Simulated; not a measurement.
# LuFe2Ge2 (I4/mmm): equation of state, part 4 of 4

How stiff is LuFe2Ge2 (I4/mmm)? Energies and pressures are computed at volumes on both sides of the relaxed cell and fitted.

DFT PBE, scalar-relativistic, plane waves, PAW. Earlier steps stand in the parts before.

## Step 5: Volume × 1.040

input.yaml reads:

```yaml
crystal:
  lattice:
    - [-1.9866333733, 1.9866333733, 5.1883992841]
    - [1.9866333733, -1.9866333733, 5.1883992841]
    - [1.9866333733, 1.9866333733, -5.1883992841]
  atoms:
    - { symbol: Lu, position: [0.0, 0.0, 0.0] }
    - { symbol: Fe, position: [0.75, 0.25, 0.5], spin: 1.16 }
    - { symbol: Fe, position: [0.25, 0.75, 0.5], spin: 1.16 }
    - { symbol: Ge, position: [0.3754436145, 0.3754436145, 0.0] }
    - { symbol: Ge, position: [0.6245563855, 0.6245563855, 0.0] }
basis:
  ecutwfc: 300
  ecutrho_ratio: 4
kpoints:
  mp_grid: { grid: [6, 6, 6] }
hamiltonian:
  xc: pbe
scf:
  occupations: { method: gaussian, width: 0.05 }
output:
  forces: true
  stress: true
  eigenvalues: true
  populations: true
magnetization:
  spin_polarized: true
relax:
  f_tol: 0.01
  max_steps: 40
  cell: { stress_tol: 0.1, fix: [volume] }
```

The run is started by

```bash
$ dft run input.yaml --threads 1 --pin off --max-ram 2560MiB --backend cpu --events-out ev --progress --plain --runs-dir out
```

Standard output:

```text
Warning: basis.ecutwfc = 300 eV is below the records' recommended 420 eV, and the density's cutoff is lower with it unless basis.ecutrho_ratio is high enough to keep the records' density cutoff: compare with a run at a higher cutoff
Warning: basis.ecutrho_ratio = 4 (ecutrho = 1200 eV) is below the records' recommended 1680 eV
Warning: RAYON_NUM_THREADS=1 ignored (pool sized by the plan → 1); use --threads N
basis.fft_grid_basis auto: the FFT boxes are laid along the combinations [[1, 0, 1], [0, 1, 1], [0, 0, 1]] of the cell's own vectors, 3.973, 3.973 and 5.900 Å long. The dense box has 24×24×36 points. Along the cell's own vectors, as sized, it would have 36×36×36, 2.25 times as many. Of the 16 symmetry operations that the crystal satisfies within crystal.symmetry.tolerance (time reversal apart; of a slab, those that keep its plane) the dense box along the cell's own vectors carries 16, and the one as laid loses 12 of those. basis.fft_grid_basis: typed keeps the cell's own vectors: state it where this run's energies or levels are differenced outside the engine with another run's, or held beside a run that keeps those vectors.
Lu: projections on atomic orbitals take those of the free atom [Kr 4d10] 4f14 5s2 5p6 5d1 6s2, of charge +0.00 (hamiltonian.pseudopotentials.projection_atoms); the dataset's partial waves leave at most 5.1e-5 of an orbital's norm unspanned inside its sphere
Engine: dft, aarch64-unknown-linux-gnu
Pseudopotentials: kind: paw
Pseudopotential: Lu, paw, valence charge 25, recommended cutoff 420 eV (normal), Lu.paw
Pseudopotential: Fe, paw, valence charge 16, recommended cutoff 420 eV (normal), Fe.paw
Pseudopotential: Ge, paw, valence charge 14, recommended cutoff 420 eV (normal), Ge.paw
Functional definition: PBE
  parameter kappa = 0.804
  parameter beta = 0.06672455060314922
  exchange = pbe_x(kappa = kappa, mu = beta*pi^2/3)
  correlation = pbe_c(beta = beta)
Crystal: 5 atoms, lattice volume = 81.908 Å³
Basis set: ecut = 300 eV, 987 PW (Γ), FFT grids on a1+a3, a2+a3, a3, exchange–correlation on 48×48×72 points (8 copies of the dense FFT grid, shifted against one another)
Bands: 53, of which v1, the nominal top of the filled ones, is band 43 counted from 1 (42 counted from 0)
Symmetry: 16 space group operations
Space group: I4/mmm (ITA 139), of the structure as read, at distance tolerance 4.3e-5 Å
Magnetic group: BNS 139.531 (UNI 1191), of the structure as read, at distance tolerance 4.3e-5 Å
k-points: 30 of 216
Non-local potential: Lu, projectors of the file, l = 0: 3, l = 1: 2, l = 2: 2, l = 3: 3
Non-local potential: Fe, projectors of the file, l = 0: 3, l = 1: 2, l = 2: 3, l = 3: 1
Non-local potential: Ge, projectors of the file, l = 0: 2, l = 1: 2, l = 2: 3, l = 3: 1
PAW form: soft (Blöchl's): semilocal exchange-correlation on the pseudo side does not see the compensation charge
PAW one-centre angular grid: Lu, 590 points (default); XC on 64 Gauss nodes
PAW one-centre angular grid: Fe, 590 points (default); XC on 64 Gauss nodes
PAW one-centre angular grid: Ge, 590 points (default); XC on 64 Gauss nodes
Initial density: superposition of atomic densities (chi_scale 0.1, normalization cell, long waves kept (reshape's long-wave potential 0.00 eV rms))
Starting moments: Σ|m| = 2.32 μB on 2 of 5 sites
Initial wavefunctions: pseudopotential atomic-orbital guess
Functional: x = pbe(κ = 0.804, μ = 0.2195149727645171), c = pbe(β = 0.06672455060314922)
SCF iter   1: F=—  HF=-32285.035368 eV  |F-HF|=—  |Δ(HF+E_count)|=         —  Δρ=5.98e-2 (↑4.96e-2 ↓5.98e-2)  dr2=7.33e0  dr2_m=1.02e-1  M=2.241 μB ∫|m|=2.546 μB  β_m=0.30  ethr=3.10e-3  ⟨swp⟩=4.7  Hψ=9264  notcnv=0  defer=12
Mixer restart at iter 1: flushing history
preconditioner: auto → Kerker (q_TF=auto, 2.745 Å⁻¹)  [metal: Δε(μ)=0.022 eV  Ē_g=15.028 eV  σ=0.050 eV  W_gap=0.25  n_scr=32 (ndim 8)  ℏωp=33.6 eV  f_vac=0.000  D(μ)=5.05/eV (n_scr^D=44)]
spin=Collinear: Kerker preconditioning applied to the charge; magnetization (m = ρ↑ − ρ↓) channel mixes plain (no charge-response kernel on spin).
SCF iter   2: F=—  HF=-32282.303513 eV  |F-HF|=—  |Δ(HF+E_count)|=    2.73e0  Δρ=1.70e-2 (↑1.70e-2 ↓1.69e-2)  dr2=5.06e-1  dr2_m=6.98e-2  M=2.176 μB ∫|m|=2.548 μB  β_m=0.32  ethr=3.10e-3  ⟨swp⟩=2.3  Hψ=6369  notcnv=0  defer=248
SCF iter   3: F=—  HF=-32282.836198 eV  |F-HF|=—  |Δ(HF+E_count)|=   5.33e-1  Δρ=1.61e-2 (↑1.61e-2 ↓1.23e-2)  dr2=5.89e-1  dr2_m=3.31e-2  M=2.132 μB ∫|m|=2.536 μB  β_m=0.66  ethr=5.95e-4  ⟨swp⟩=2.0  Hψ=4030  notcnv=0  defer=247
SCF iter   4: F=—  HF=-32284.202979 eV  |F-HF|=—  |Δ(HF+E_count)|=    1.37e0  Δρ=1.06e-2 (↑7.94e-3 ↓1.06e-2)  dr2=6.50e-1  dr2_m=2.65e-3  M=2.051 μB ∫|m|=2.502 μB  β_m=0.83  ethr=5.95e-4  ⟨swp⟩=3.0  Hψ=6227  notcnv=0  defer=247
SCF iter   5: F=—  HF=-32284.225640 eV  |F-HF|=—  |Δ(HF+E_count)|=   2.27e-2  Δρ=3.99e-3 (↑3.54e-3 ↓3.99e-3)  dr2=7.45e-2  dr2_m=5.75e-4  M=2.022 μB ∫|m|=2.471 μB  β_m=0.67  ethr=5.95e-4  ⟨swp⟩=2.2  Hψ=5158  notcnv=0  defer=254
SCF iter   6: F=—  HF=-32284.159013 eV  |F-HF|=—  |Δ(HF+E_count)|=         —  Δρ=3.99e-3 (↑3.99e-3 ↓3.75e-3)  dr2=3.76e-2  dr2_m=2.59e-4  M=2.016 μB ∫|m|=2.457 μB  β_m=0.67  ethr=8.77e-5  ⟨swp⟩=2.2  Hψ=6506  notcnv=0  defer=247
Mixer restart at iter 6: flushing history
SCF iter   7: F=—  HF=-32284.179544 eV  |F-HF|=—  |Δ(HF+E_count)|=   2.05e-2  Δρ=2.22e-3 (↑2.22e-3 ↓1.43e-3)  dr2=4.29e-3  dr2_m=4.73e-4  M=2.023 μB ∫|m|=2.470 μB  β_m=0.57  ethr=4.42e-5  ⟨swp⟩=2.0  Hψ=5993  notcnv=0  defer=247
SCF iter   8: F=—  HF=-32284.173464 eV  |F-HF|=—  |Δ(HF+E_count)|=   6.08e-3  Δρ=1.36e-3 (↑7.15e-4 ↓1.36e-3)  dr2=3.56e-3  dr2_m=1.93e-4  M=2.023 μB ∫|m|=2.470 μB  β_m=0.64  ethr=5.04e-6  ⟨swp⟩=2.6  Hψ=6573  notcnv=0  defer=248
SCF iter   9: F=—  HF=-32284.174509 eV  |F-HF|=—  |Δ(HF+E_count)|=   1.04e-3  Δρ=6.68e-4 (↑3.48e-4 ↓6.68e-4)  dr2=1.13e-3  dr2_m=4.12e-5  M=2.024 μB ∫|m|=2.475 μB  β_m=0.69  ethr=4.19e-6  ⟨swp⟩=2.0  Hψ=5601  notcnv=0  defer=248
SCF iter  10: F=—  HF=-32284.174334 eV  |F-HF|=—  |Δ(HF+E_count)|=   1.75e-4  Δρ=6.34e-4 (↑6.34e-4 ↓5.68e-4)  dr2=7.30e-4  dr2_m=1.17e-6  M=2.024 μB ∫|m|=2.477 μB  β_m=0.57  ethr=1.33e-6  ⟨swp⟩=2.1  Hψ=5476  notcnv=0  defer=247
SCF iter  11: F=—  HF=-32284.174408 eV  |F-HF|=—  |Δ(HF+E_count)|=   7.44e-5  Δρ=3.02e-4 (↑3.02e-4 ↓2.77e-4)  dr2=1.72e-4  dr2_m=2.19e-7  M=2.024 μB ∫|m|=2.476 μB  β_m=0.63  ethr=8.59e-7  ⟨swp⟩=2.0  Hψ=3649  notcnv=0  defer=247
SCF iter  12: F=—  HF=-32284.174438 eV  |F-HF|=—  |Δ(HF+E_count)|=   2.98e-5  Δρ=1.05e-4 (↑1.03e-4 ↓1.05e-4)  dr2=2.47e-5  dr2_m=4.08e-8  M=2.024 μB ∫|m|=2.475 μB  β_m=0.81  ethr=2.02e-7  ⟨swp⟩=3.0  Hψ=5609  notcnv=0  defer=247
SCF iter  13: F=—  HF=-32284.174438 eV  |F-HF|=—  |Δ(HF+E_count)|=   6.53e-9  Δρ=2.73e-5 (↑2.73e-5 ↓2.20e-5)  dr2=1.76e-6  dr2_m=1.02e-8  M=2.023 μB ∫|m|=2.475 μB  β_m=0.88  ethr=2.91e-8  ⟨swp⟩=2.0  Hψ=3745  notcnv=0  defer=247
SCF iter  14: F=—  HF=-32284.174438 eV  |F-HF|=—  |Δ(HF+E_count)|=   8.36e-8  Δρ=4.93e-6 (↑4.93e-6 ↓2.09e-6)  dr2=4.30e-8  dr2_m=3.16e-9  M=2.023 μB ∫|m|=2.475 μB  β_m=0.94  ethr=2.07e-9  ⟨swp⟩=2.0  Hψ=3692  notcnv=0  defer=247
SCF iter  15: F=-32284.174438 eV  HF=-32284.174438 eV  |F-HF|=3.00e-9  |Δ(HF+E_count)|=  3.97e-10  Δρ=7.83e-7 (↑7.83e-7 ↓6.60e-7)  dr2=3.02e-9  dr2_m=2.75e-11  M=2.023 μB ∫|m|=2.475 μB  ethr=5.06e-11  ⟨swp⟩=7.8  Hψ=12504  notcnv=0
SCF 1 converged in 15 iterations: F = -32284.174438 eV  dr2 = 3.02e-9
relax step   1: F+E_penalty+E_count = -32284.17443778 eV  Δ(F+E_penalty+E_count) = +0.000e0 eV  max|allowed force component| = 8.701e-2 eV/Å  Δτ_max = 0.0000 Å  P = -4.572 GPa  Ω = 81.908 Å³  fix = [volume]  reactions: volume -4.572 GPa  (15 SCF iters, dr2 threshold 1.00e-7 eV, accepted)
[... 15 lines left out ...]
relax step   2: F+E_penalty+E_count = -32284.17491668 eV  Δ(F+E_penalty+E_count) = -4.789e-4 eV  max|allowed force component| = 3.932e-2 eV/Å  Δτ_max = 0.0043 Å  P = -4.514 GPa  Ω = 81.908 Å³  energy of the carried Pulay correction = +1.032e-14 eV  fix = [volume]  reactions: volume -4.514 GPa  (8 SCF iters, dr2 threshold 4.73e-7 eV, accepted)
[... 13 lines left out ...]
relax step   3: F+E_penalty+E_count = -32284.17481672 eV  Δ(F+E_penalty+E_count) = +9.996e-5 eV  max|allowed force component| = 5.091e-2 eV/Å  Δτ_max = 0.0055 Å  P = -4.399 GPa  Ω = 81.908 Å³  energy of the carried Pulay correction = +1.032e-14 eV  fix = [volume]  (9 SCF iters, dr2 threshold 1.65e-7 eV, rejected (line search))
[... 16 lines left out ...]
relax step   4: F+E_penalty+E_count = -32284.17508841 eV  Δ(F+E_penalty+E_count) = -1.717e-4 eV  max|allowed force component| = 8.002e-4 eV/Å  Δτ_max = 0.0023 Å  P = -4.465 GPa  Ω = 81.908 Å³  energy of the carried Pulay correction = +3.439e-15 eV  fix = [volume]  reactions: volume -4.465 GPa  (12 SCF iters, accepted)
[... 15 lines left out ...]
relax step   5: F+E_penalty+E_count = -32284.17655409 eV  Δ(F+E_penalty+E_count) = -1.466e-3 eV  max|allowed force component| = 4.101e-4 eV/Å  Δτ_max = 0.0000 Å  P = -4.477 GPa  Ω = 81.908 Å³  fix = [volume]  reactions: volume -4.477 GPa  stress off target by 3.43e-2 GPa on what of the cell is left free  SCF on the basis re-selected at this cell (its energy is not comparable with the rows above)  (10 SCF iters)
basis re-selected at this cell: Δ(F+E_penalty+E_count) = -1.466e-3 eV, ΔP = -0.012 GPa vs the last step (what re-selecting the basis moved, of the pressure what is left beyond the Pulay correction that the steps carried, after the strain that the cell walked since its last selection, with what the two solves' SCF thresholds leave and, on support functions, any second-order correction that the steps lacked; it is no measure of the basis error at this ecutwfc). This SCF's stress stands 3.43e-2 GPa from its target on what of the cell is left free (relax.cell.stress_tol is 1.00e-1 GPa) and its largest allowed force component is 4.10e-4 eV/Å (relax.f_tol is 1.00e-2 eV/Å): within both
SCF converged after 10 iterations
Magnetization: 2.0126 μB (43.5063 up, 41.4937 down)
Absolute magnetization: 2.4578 μB (∫|ρ↑−ρ↓|, with the PAW one-centre terms)
Spin contamination: 0.0820 ħ² per cell (⟨S²⟩ above its minimum at these occupations)
Per-site moments (μB) at R_I (Å): [(-0.018997618441851043, 1.2771931134649919), (1.060356094731529, 0.9782970895081674), (1.060356094731529, 0.9782970895081674), (-0.03822102798978574, 0.978297089508168), (-0.038221027989785765, 0.9782970895081674)]
Free energy (F): -32284.176554 eV
Harris-Foulkes:  -32284.176554 eV  (|F-HF|=2.18e-11)
Internal energy: -32284.172689 eV  (E = F + TS)
E sigma→0 (E₀):  -32284.174622 eV
Entropy (-TS):   -0.003865 eV (-0.773 meV/atom)
Fermi energy:    15.192574 eV
--- Per-component energies (eV) ---
  E_band       = -611.765749
  E_kinetic    = 1348.451600
  E_local      = -15197.675446  (includes V_loc(G=0)·N_el)
  E_nonlocal   = 1877.787636
  E_hartree    = 6487.259168
  E_xc         = -606.389011
  E_vxc        = -693.010077  (∫ρ·V_xc dr)
  E_paw        = -14170.738608  (= ΣΔE_a)
  E_vpaw       = -921.831960  (= ΣTr[D̂ρ^β])
  E_aug_tail   = -0.006249  (compensation charges beyond the density's cutoff)
  E_ewald      = -12022.861780
  E_smearing   = -0.003865  (= −TS)
  E_closure    = -0.000000  (closes the sum)
  Σ components = -32284.176554   (vs F -32284.176554, Δ=0.00e0)
--- Forces (eV/Å), atoms counted from 1 ---
  atom   1  Lu    -0.00000000     0.00000000    -0.00000000
  atom   2  Fe     0.00000000     0.00000000     0.00000000
  atom   3  Fe     0.00000000    -0.00000000     0.00000000
  atom   4  Ge     0.00000000    -0.00000000    -0.00041012
  atom   5  Ge    -0.00000000    -0.00000000     0.00041012
  max |Σ_I F_I| component: 2.60e-17 eV/Å
--- Stress (GPa, compression-positive) ---
       -4.493805      -0.000000       0.000000
       -0.000000      -4.493805       0.000000
        0.000000      -0.000000      -4.442293
  P = ⅓ Tr σ = -4.4766 GPa (-44.766 kbar)
--- Band table (eV; the first three rows and the last of 60) ---
  k-point 0 ↑: bands = ["-72.1755", "-72.1631", "-41.2238", "-38.3018", "-38.2863", "-38.2225", "-38.2225", "-38.1575", "-38.1575", "-11.9075", "-11.9075", "-11.8103", "-9.2353", "-9.1798", "-9.1798", "-9.1323", "-9.1323", "-9.1284", "-9.1255", "-9.1040", "-9.0852", "-9.0791", "3.7619", "7.5138", "9.6309", "9.9145", "9.9145", "9.9411", "9.9581", "9.9663", "9.9663", "9.9962", "11.9731", "11.9731", "12.3821", "12.7497", "13.3808", "13.3808", "14.0991", "14.1068", "14.4700", "14.4700", "14.5537", "14.8902", "15.2944", "17.3525", "17.3525", "18.0257", "18.3742", "19.7876", "20.3380", "20.4287", "20.7658"]
[... 3 lines left out ...]
--- Relaxed structure (4 steps of the walk, 3 accepted, 1 SCFs on fresh bases) ---
  F+E_penalty+E_count = -32284.17655409 eV   max|allowed force component| = 4.101e-4 eV/Å   (the final SCF, on the basis selected at the relaxed cell)
  cell:  # Å, volume = 81.9085 Å³
    - [-1.9878272931920065, 1.9878272931920065, 5.182168689653636]
    - [1.9878272931920065, -1.9878272931920065, 5.182168689653636]
    - [1.9878272931920065, 1.9878272931920065, -5.182168689653636]
  atoms:
    - { symbol: Lu, position: [1.6717328225806737e-20, 1.6717328225806713e-20, -1.2118050883667016e-35] }
    - { symbol: Fe, position: [0.75, 0.25000000000000006, 0.5] }
    - { symbol: Fe, position: [0.25000000000000006, 0.75, 0.5] }
    - { symbol: Ge, position: [0.3748039304201346, 0.3748039304201346, -2.606891147078185e-35] }
    - { symbol: Ge, position: [0.6251960695798656, 0.6251960695798656, -1.8198463952549913e-35] }
--- Löwdin populations: 5 sites ---
  site symbol       q [e]    m [muB]
     0     Lu     24.6560    -0.0362
     1     Fe     15.5951     1.1092
     2     Fe     15.5951     1.1092
     3     Ge     14.3851    -0.0781
     4     Ge     14.3851    -0.0781
  spilling = 0.004515 (of n_electrons = 85.000000)
```

Run time: 74 s. Hardware: 1 thread of Arm Neoverse V1, shared host; peak memory 0.47 GiB.

Step by step:

```csv
step,energy from step 1 (meV/atom),largest force component (eV/Å),pressure (GPa),volume (Å³/atom)
1,0.0,0.087,-4.57,16.382
2,-0.1,0.039,-4.51,16.382
3,-0.1,0.051,-4.40,16.382
4,-0.1,0.001,-4.47,16.382
5,-0.4,0.000,-4.48,16.382
```

Step 1 is the start. Step 3 was tried and not accepted. Step 5 repeats the geometry before it on a plane-wave basis chosen anew for the final cell, which shifts the energy by -0.3 meV/atom. The run keeps the 16 symmetry operations that it found, so it can't reach a distortion that breaks them.

In short: volume 16.382 Å³/atom, pressure -4.48 GPa, no gap, moments in the atoms' spheres Fe 1.06 μB.

## Step 6: Energy and pressure against volume

Energies have the smearing extrapolated to zero and count from the lowest point.

```csv
volume (Å³/atom),energy (meV/atom),pressure (GPa),gap (eV),moment of atom 2 (μB)
15.122,9.96,5.40,metal,0.89
15.437,2.40,2.49,metal,0.98
15.752,0.55,0.00,metal,1.03
16.067,0.00,-2.31,metal,1.05
16.382,9.14,-4.48,metal,1.06
```

volume (Å³/atom), energy (meV/atom) and a bar:
```
    15.12       10.0 ##############################
    15.44        2.4 #######
    15.75        0.6 ##
    16.07        0.0 
    16.38        9.1 ############################
```

## Step 7: Results

The summary covers parts 1 to 4.

| quantity | value |
| --- | --- |
| fit | poor, no modulus quoted |

These are values at 0 K without zero-point motion. Spin–orbit coupling is left out, though the cell holds Lu; it splits the 4f levels.

These runs use a low cutoff (300 eV) and a coarse mesh on purpose, to show what cheap settings give: their numbers aren't properties of the material.
